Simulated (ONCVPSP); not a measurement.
# Pseudopotential generation for Cl: ONCV, PBE

Task: generate the file, and judge it by its errors in other configurations, its logarithmic derivatives, its ghosts and its cutoff.

The numbers are computed with ONCVPSP 4.0.1.1 (patched build) (PBE, scalar-relativistic, spin-unpolarised reference atom).

**1. The atom and the settings**

Typed settings, in words:

| Property | Result |
| --- | --- |
| element | chlorine (Cl, Z = 17) |
| type | optimised norm-conserving Vanderbilt (ONCV) |
| frozen core | [Ne] |
| valence charge | 7 |
| reference configuration | 3s2 3p5 |
| partial waves | 3s: rc 1.20 bohr, ncon 4, nbas 7, qcut 6.4 1/bohr, 3 projectors, debl 3.4 Ha; 3p: rc 1.60 bohr, ncon 5, nbas 9, qcut 4.1 1/bohr, 1 projector; d scattering state at 0.32 Ha: rc 1.40 bohr, ncon 5, nbas 9, qcut 8.1 1/bohr, 2 projectors, debl 3 Ha |
| local potential | polynomial inside 1.00 bohr (lpopt 5, dvloc0 6 Ha) |
| core correction | Teter function fitted to the true core (icmod 2), fcfact 0.3 |

The outer shells as boxes (Hund's rule for the drawing; the calculation is spin-unpolarised):

```
[Ne] core
3s [↑↓]
3p [↑↓][↑↓][↑ ]
```

An earlier all-electron run gives the scale for the radii.

All-electron outer shells of the reference configuration (PBE, scalar-relativistic, ld1.x):

```tsv
shell	level (eV)	outermost node (bohr)	outermost maximum (bohr)
2s	-252.70	0.12	0.36
2p	-191.63	–	0.30
3s	-20.69	0.55	1.29
3p	-8.59	0.53	1.43
```

**2. The generation run**

Cl.dat

```
# ATOM AND REFERENCE CONFIGURATION
# atsym  z   nc   nv     iexc    psfile
  Cl 17.00    3    2        4      upf
#
#   n    l    f
    1    0    2.00
    2    0    2.00
    2    1    6.00
    3    0    2.00
    3    1    5.00
#
# PSEUDOPOTENTIAL AND OPTIMIZATION
# lmax
    2
#
#   l,   rc,      ep,       ncon, nbas, qcut
    0    1.20    0.00    4    7    6.40
    1    1.60    0.00    5    9    4.10
    2    1.40    0.32    5    9    8.10
#
# LOCAL POTENTIAL
# lloc, lpopt,  rc(5),   dvloc0
    4    5    1.00    6.00
#
# VANDERBILT-KLEINMAN-BYLANDER PROJECTORs
# l, nproj, debl
    0    3    3.40
    1    1    3.00
    2    2    3.00
#
# MODEL CORE CHARGE
# icmod, fcfact, rcfact
    2    0.30    0.90
#
# LOG DERIVATIVE ANALYSIS
# epsh1, epsh2, depsh
   -2.00    5.00    0.02
#
# OUTPUT GRID
# rlmax, drl
    6.00    0.01
#
# TEST CONFIGURATIONS
# ncnf
    4
# nvcnf
#   n    l    f
    2
    3    0    2.00
    3    1    4.00
#
    2
    3    0    2.00
    3    1    3.00
#
    2
    3    0    2.00
    3    1    2.00
#
    2
    3    0    2.00
    3    1    1.00
#
```

Command:

```
$ oncvpsp.x < Cl.dat > Cl.out
```

Output in Cl.out (without the consistency checks and plot data):

```text
ONCVPSP  (Optimized Norm-Conservinng Vanderbilt PSeudopotential)
scalar-relativistic version 4.0.1.1, modified

#   n    l    f        energy (Ha)
    1    0    2.00    -1.0110868E+02
    2    0    2.00    -9.2864454E+00
    2    1    6.00    -7.0422518E+00
    3    0    2.00    -7.6041725E-01
    3    1    5.00    -3.1586689E-01

Reference configufation results
  iterations    23
  all-electron total energy (Ha)   -4.61433302D+02

Begin loop to  construct optimized pseudo wave functions
and semi-local pseudopoentials for all angular momenta

   Wellstate for l =  0  n =  5
     eigenvalue =   2.6396
     asymptotic potential =   3.1396
     half-point radius =  3.0833

   Wellstate for l =  0  n =  6
     eigenvalue =   6.0396
     asymptotic potential =   6.5396
     half-point radius =  2.8126

Calculating optimized projector #   1

 for l=   0

    Fraction of norm inside rc  0.302866
    Optimizing pswf for qcut=   6.41 a_B^-1,  ecut=  20.55 Ha
    Residual kinetic energy error=  9.18D-05 Ha

    Energy error per electron        Cutoff
         Ha          eV             Ha
         0.01000     0.27211       11.81
         0.00100     0.02721       16.07
         0.00010     0.00272       20.72
         0.00001     0.00027       80.93

Calculating optimized projector #   2

 for l=   0

    Fraction of norm inside rc  0.076146
    Optimizing pswf for qcut=   6.41 a_B^-1,  ecut=  20.55 Ha
    Residual kinetic energy error=  2.76D-03 Ha

    Energy error per electron        Cutoff
         Ha          eV             Ha
         0.01000     0.27211       12.77
         0.00100     0.02721       60.01
         0.00010     0.00272      115.63
         0.00001     0.00027      133.84

Calculating optimized projector #   3

 for l=   0

    Fraction of norm inside rc  0.051738
    Optimizing pswf for qcut=   6.41 a_B^-1,  ecut=  20.55 Ha
    Residual kinetic energy error=  2.07D-03 Ha

    Energy error per electron        Cutoff
         Ha          eV             Ha
         0.01000     0.27211       16.37
         0.00100     0.02721       81.48
         0.00010     0.00272      159.93
         0.00001     0.00027      194.74

Calculating optimized projector #   1

 for l=   1

    Fraction of norm inside rc  0.442175
    Optimizing pswf for qcut=   4.11 a_B^-1,  ecut=   8.43 Ha
    Residual kinetic energy error=  5.54D-04 Ha

    Energy error per electron        Cutoff
         Ha          eV             Ha
         0.01000     0.27211        5.24
         0.00100     0.02721        7.57
         0.00010     0.00272       48.28
         0.00001     0.00027       95.06

   Wellstate for l =  2  n =  3
     eigenvalue =   0.3200
     asymptotic potential =   0.8200
     half-point radius =  4.0353

   Wellstate for l =  2  n =  5
     eigenvalue =   3.3200
     asymptotic potential =   3.8200
     half-point radius =  3.1379

Calculating optimized projector #   1

 for l=   2

    Fraction of norm inside rc  0.181826
    Optimizing pswf for qcut=   8.11 a_B^-1,  ecut=  32.91 Ha
    Residual kinetic energy error=  2.29D-04 Ha

    Energy error per electron        Cutoff
         Ha          eV             Ha
         0.01000     0.27211       19.13
         0.00100     0.02721       27.76
         0.00010     0.00272       49.41
         0.00001     0.00027      137.47

Calculating optimized projector #   2

 for l=   2

    Fraction of norm inside rc  0.126554
    Optimizing pswf for qcut=   8.11 a_B^-1,  ecut=  32.91 Ha
    Residual kinetic energy error=  3.21D-03 Ha

    Energy error per electron        Cutoff
         Ha          eV             Ha
         0.01000     0.27211       28.54
         0.00100     0.02721       38.52
         0.00010     0.00272      108.39
         0.00001     0.00027      175.97

Construct Vanderbilt / Kleinmman-Bylander projectors

B matrix Hermiticity error, ll=   0
   1   2   -2.2707E-04
   1   3    4.5206E-04
   2   3    1.5621E-04

  Orthonormal projector coefficients -5.4003E+01  7.9755E+00  1.4441E+00

B matrix Hermiticity error, ll=   2
   1   2   -1.0339E-04

  Orthonormal projector coefficients -8.4570E+00 -1.9545E+00

Model core correction analysis
  based on d2Exc/dn_idn_j

d2excae - all-electron derivatives

   -3.535949D-02   -2.919261D-02
   -2.919331D-02   -2.694469D-02

d2excps - pseudofunction derivatives with no core correction

   -3.722692D-02   -3.056876D-02
   -3.056985D-02   -2.788419D-02

rms 2nd derivative error    1.428165E-03

amplitude prefactor, scale prefactor
   11.3160    1.1612

d2excps - pseudofunction derivatives with core correction

   -3.643955D-02   -2.991355D-02
   -2.991457D-02   -2.733140D-02

rms 2nd derivative error    7.674705E-04

Pseudoatom total energy  -14.974264

Diagnostic tests using Vanderbilt-Kleinman-Bylander pseudopotentials
  1 or more projectors used as specified by nproj input data

   l    rcore       rmatch      e in        delta e   norm test  slope test

   0   1.2020897   1.2385877  -0.7604173  -0.0000064   1.0000506   0.9999603
   0   1.2020897   1.2385877   2.6395828   0.0000149   1.0003002   1.0003002
   0   1.2020897   1.2385877   6.0395828   0.0000324   1.0004215   1.0004215

   1   1.6019167   1.6505544  -0.3158669  -0.0000027   0.9999999   1.0000176

   2   1.4043791   1.4470191   0.3200000   0.0000114   1.0000568   1.0000568
   2   1.4043791   1.4470191   3.3200000  -0.0000002   1.0002130   1.0002130

 Testing for bound ghosts
   n   l    E NL Schr. Eq   E Basis Diag.   E Cutoff

       0                       -7.597183    180.13  WARNING - GHOST(-)
   1   0       -0.760424       -0.744056    180.13

   2   1       -0.315870       -0.308384    117.46

 Testing for highly-localized positive-energy ghosts
       l    <radius>/rc     E Basis Diag.   E Cutoff

       0        0.703055       81.857667    180.13  WARNING - GHOST(+)

Test configuration 0

   n   l     f        eae           eps        diff
   1   0  2.0000 -101.10868280
   2   0  2.0000   -9.28644538
   2   1  6.0000   -7.04225176
   3   0  2.0000   -0.76041725   -0.76042370   -6.45D-06
   3   1  5.0000   -0.31586689   -0.31586955   -2.66D-06

    Total energies and differences
      AE_ref= -4.61433302D+02  AE_tst= -4.61433302D+02  dif=  0.00D+00
      PS_ref= -1.49742639D+01  PS_tst= -1.49742639D+01  dif=  1.78D-15
      PSP excitation error= -1.78D-15

Test configuration 1

   n   l     f        eae           eps        diff
   1   0  2.0000 -101.58997250
   2   0  2.0000   -9.75782389
   2   1  6.0000   -7.51474620
   3   0  2.0000   -1.17943899   -1.17899752    4.41D-04
   3   1  4.0000   -0.71388463   -0.71356146    3.23D-04

    Total energies and differences
      AE_ref= -4.61433302D+02  AE_tst= -4.60923400D+02  dif=  5.10D-01
      PS_ref= -1.49742639D+01  PS_tst= -1.44644456D+01  dif=  5.10D-01
      PSP excitation error=  8.46D-05

Test configuration 2

   n   l     f        eae           eps        diff
   1   0  2.0000 -102.16287788
   2   0  2.0000  -10.31132582
   2   1  6.0000   -8.07035097
   3   0  2.0000   -1.65066312   -1.64919467    1.47D-03
   3   1  3.0000   -1.16439521   -1.16327651    1.12D-03

    Total energies and differences
      AE_ref= -4.61433302D+02  AE_tst= -4.59988241D+02  dif=  1.45D+00
      PS_ref= -1.49742639D+01  PS_tst= -1.35298903D+01  dif=  1.44D+00
      PSP excitation error=  6.88D-04

Test configuration 3

   n   l     f        eae           eps        diff
   1   0  2.0000 -102.81896836
   2   0  2.0000  -10.93703232
   2   1  6.0000   -8.69929363
   3   0  2.0000   -2.16371979   -2.16043855    3.28D-03
   3   1  2.0000   -1.65791535   -1.65539205    2.52D-03

    Total energies and differences
      AE_ref= -4.61433302D+02  AE_tst= -4.58580469D+02  dif=  2.85D+00
      PS_ref= -1.49742639D+01  PS_tst= -1.21237855D+01  dif=  2.85D+00
      PSP excitation error=  2.35D-03

Test configuration 4

   n   l     f        eae           eps        diff
   1   0  2.0000 -103.55345251
   2   0  2.0000  -11.62888412
   2   1  6.0000   -9.39564964
   3   0  2.0000   -2.71129017   -2.70522380    6.07D-03
   3   1  1.0000   -2.18760453   -2.18301210    4.59D-03

    Total energies and differences
      AE_ref= -4.61433302D+02  AE_tst= -4.56660580D+02  dif=  4.77D+00
      PS_ref= -1.49742639D+01  PS_tst= -1.02072707D+01  dif=  4.77D+00
      PSP excitation error=  5.73D-03
```

Run time: 4.9 s. Hardware: 1 thread of Neoverse-N1, shared host.

Partial waves on a coarse radial grid (AE all-electron, PS pseudo):

| r (bohr) | 3p AE | 3p PS | 3s AE | 3s PS |
| --- | --- | --- | --- | --- |
| 0.080 | -0.1456 | 0.0070 | 0.1666 | 0.0136 |
| 0.160 | -0.3056 | 0.0275 | -0.1658 | 0.0323 |
| 0.240 | -0.3601 | 0.0598 | -0.3893 | 0.0607 |
| 0.320 | -0.3195 | 0.1026 | -0.4317 | 0.1026 |
| 0.400 | -0.2185 | 0.1548 | -0.3418 | 0.1597 |
| 0.480 | -0.0870 | 0.2153 | -0.1786 | 0.2316 |
| 0.560 | 0.0542 | 0.2817 | 0.0133 | 0.3156 |
| 0.640 | 0.1915 | 0.3510 | 0.2046 | 0.4073 |
| 0.720 | 0.3174 | 0.4197 | 0.3789 | 0.5016 |
| 0.800 | 0.4278 | 0.4858 | 0.5278 | 0.5935 |
| 0.880 | 0.5218 | 0.5484 | 0.6488 | 0.6786 |
| 0.960 | 0.5993 | 0.6067 | 0.7425 | 0.7527 |
| 1.040 | 0.6608 | 0.6594 | 0.8103 | 0.8124 |
| 1.120 | 0.7075 | 0.7040 | 0.8548 | 0.8549 |
| 1.200 | 0.7407 | 0.7383 | 0.8793 | 0.8793 |
| 1.280 | 0.7622 | 0.7612 | 0.8870 | 0.8870 |
| 1.360 | 0.7736 | 0.7733 | 0.8811 | 0.8810 |
| 1.440 | 0.7764 | 0.7764 | 0.8643 | 0.8643 |
| 1.520 | 0.7722 | 0.7722 | 0.8393 | 0.8392 |
| 1.600 | 0.7623 | 0.7623 | 0.8081 | 0.8081 |
| 1.680 | 0.7478 | 0.7478 | 0.7726 | 0.7726 |
| 1.760 | 0.7296 | 0.7296 | 0.7343 | 0.7343 |
| 1.840 | 0.7087 | 0.7087 | 0.6943 | 0.6943 |
| 1.920 | 0.6858 | 0.6858 | 0.6537 | 0.6537 |
| 2.000 | 0.6615 | 0.6615 | 0.6131 | 0.6131 |
| 2.080 | 0.6362 | 0.6362 | 0.5732 | 0.5732 |

Densities times 4π (e/bohr³); a dash where the program caps the true core:

| r (bohr) | pseudo valence | true core | model core |
| --- | --- | --- | --- |
| 0.080 | 0.09628 | – | 34.19 |
| 0.240 | 0.4379 | – | 28.63 |
| 0.400 | 1.068 | – | 19.94 |
| 0.560 | 1.901 | 29.71 | 11.4 |
| 0.720 | 2.67 | 7.659 | 5.21 |
| 0.880 | 3.131 | 1.91 | 1.823 |
| 1.040 | 3.23 | 0.4746 | 0.447 |
| 1.200 | 2.967 | 0.1182 | 0.06234 |
| 1.360 | 2.456 | 0.02958 | 0.001993 |
| 1.520 | 1.9 | 0.007453 | 0.0005013 |
| 1.680 | 1.414 | 0.001892 | 0.0005201 |
| 1.840 | 1.027 | 0.000485 | 3.928e-05 |
| 2.000 | 0.7349 | 0.0001254 | 1.854e-05 |

**3. Transferability, from the output's test configurations**

Energies count from the reference configuration 3s2 3p5; the error is all-electron less pseudo.

| valence configuration | charge | ΔE all-electron (eV) | error AE − PS (meV) |
| --- | --- | --- | --- |
| 3s2 3p4 | +1 | 13.875 | +2.3 |
| 3s2 3p3 | +2 | 39.322 | +19 |
| 3s2 3p2 | +3 | 77.629 | +64 |
| 3s2 3p1 | +4 | 129.872 | +156 |

**4. Does it scatter like the atom?**

Taken from the files of the generation run. The phase is arctan(r·R′/R) of the radial function R, unwrapped, with energies in Ha. A pole is an energy at which the radial function vanishes at the test radius. The pseudo phase is shifted by a multiple of π to meet the all-electron one at the reference energy. Levels narrower than the energy grid can be missing from the poles. The last column is the largest difference on the grid between −0.5 and +0.5 Ha.

| channel | radius (bohr) | reference (Ha) | poles AE | poles PS | window around the reference with phases within 0.05 rad (Ha) | largest difference near zero (rad) |
| --- | --- | --- | --- | --- | --- | --- |
| s | 1.22 | -0.76 | 4.69 | 4.69 | the whole range | 0.000 |
| p | 1.62 | -0.32 | 1.61 | 1.54 | below 3.0 | 0.002 |
| d | 1.42 | 0.32 | 2.98 | 2.98 | the whole range | 0.000 |

Phases (rad) along the scan:

| E (Ha) | p AE | p PS | d AE | d PS |
| --- | --- | --- | --- | --- |
| -1.98 | 0.914 | 0.909 | 1.056 | 1.056 |
| -1.62 | 0.725 | 0.719 | 0.985 | 0.985 |
| -1.26 | 0.391 | 0.384 | 0.884 | 0.885 |
| -0.90 | -0.147 | -0.152 | 0.737 | 0.737 |
| -0.54 | -0.698 | -0.698 | 0.508 | 0.508 |
| -0.18 | -1.047 | -1.047 | 0.158 | 0.158 |
| 0.18 | -1.246 | -1.248 | -0.295 | -0.295 |
| 0.54 | -1.370 | -1.373 | -0.710 | -0.710 |
| 0.90 | -1.455 | -1.460 | -0.998 | -0.998 |
| 1.26 | -1.520 | -1.527 | -1.185 | -1.185 |
| 1.62 | -1.573 | -1.583 | -1.312 | -1.312 |
| 1.98 | -1.620 | -1.635 | -1.403 | -1.403 |
| 2.34 | -1.665 | -1.688 | -1.473 | -1.473 |
| 2.70 | -1.713 | -1.748 | -1.531 | -1.531 |
| 3.06 | -1.768 | -1.825 | -1.582 | -1.582 |
| 3.42 | -1.837 | -1.935 | -1.631 | -1.631 |
| 3.78 | -1.931 | -2.122 | -1.679 | -1.679 |
| 4.14 | -2.080 | -2.504 | -1.732 | -1.732 |
| 4.50 | -2.346 | -3.241 | -1.795 | -1.794 |
| 4.86 | -2.858 | -3.896 | -1.874 | -1.874 |

**5. Convergence and ghost test**

Read off the output, the cutoffs (Ha) at which the residual kinetic energy of the hardest occupied pseudo-wave falls to 1 and 0.1 mHa per electron: 16 Ha and 48 Ha.

The program's own ghost test: GHOST(-) flagged for s at -206.7 eV; GHOST(+) flagged for s at 2227.5 eV.

Cutoff (Ha) at which the first wave of each channel reaches a given error (Ha per electron):

| error | s | p | d |
| --- | --- | --- | --- |
| 1.0e-02 | 11.8 | 5.2 | 19.1 |
| 3.2e-03 | 14.1 | 6.4 | 23.7 |
| 1.0e-03 | 16.1 | 7.6 | 27.8 |
| 3.2e-04 | 18.2 | 14.4 | 31.7 |
| 1.0e-04 | 20.7 | 48.3 | 49.4 |
| 3.2e-05 | 52.2 | 85.0 | 116.4 |
| 1.0e-05 | 80.9 | 95.1 | 137.5 |

**6. What came out**

```
                                                quantity                  value
  cutoffs for 1 and 0.1 mHa per electron, occupied waves        16 Ha and 48 Ha
                                            bound ghosts        s at -206.73 eV
                                          GHOST(+) flags           s at 2227 eV
                            largest test error (AE − PS)  +156 meV, for 3s2 3p1
largest phase difference near zero energy, channels read              0.002 rad
 rms error of d²Exc/dn², without and with the model core      1.43 and 0.77 mHa
```

**Reading.** A bound ghost (s) makes it unfit for use: electrons can fall into a state that the atom doesn't have. By total energies transferability is fair for so large an energy: the largest error is 156 meV on 129.9 eV, for 3s2 3p1. That test lies far up in energy; among those under 40 eV, nearer to bonding, the largest error is 19 meV. It counts as soft on the atom at that tolerance, with 16 Ha needed at the looser tolerance. The tighter tolerance needs 48 Ha, and converged work needs a cutoff nearer that. At the looser tolerance the 3s wave is the slowest; 3p needs 8 Ha. That counts occupied waves only; other projectors can need more. Near zero energy the phases of the channels with partial waves agree within 0.002 rad. The program also flags highly localised states, GHOST(+) (s). All of this concerns the isolated atom, not yet a solid.
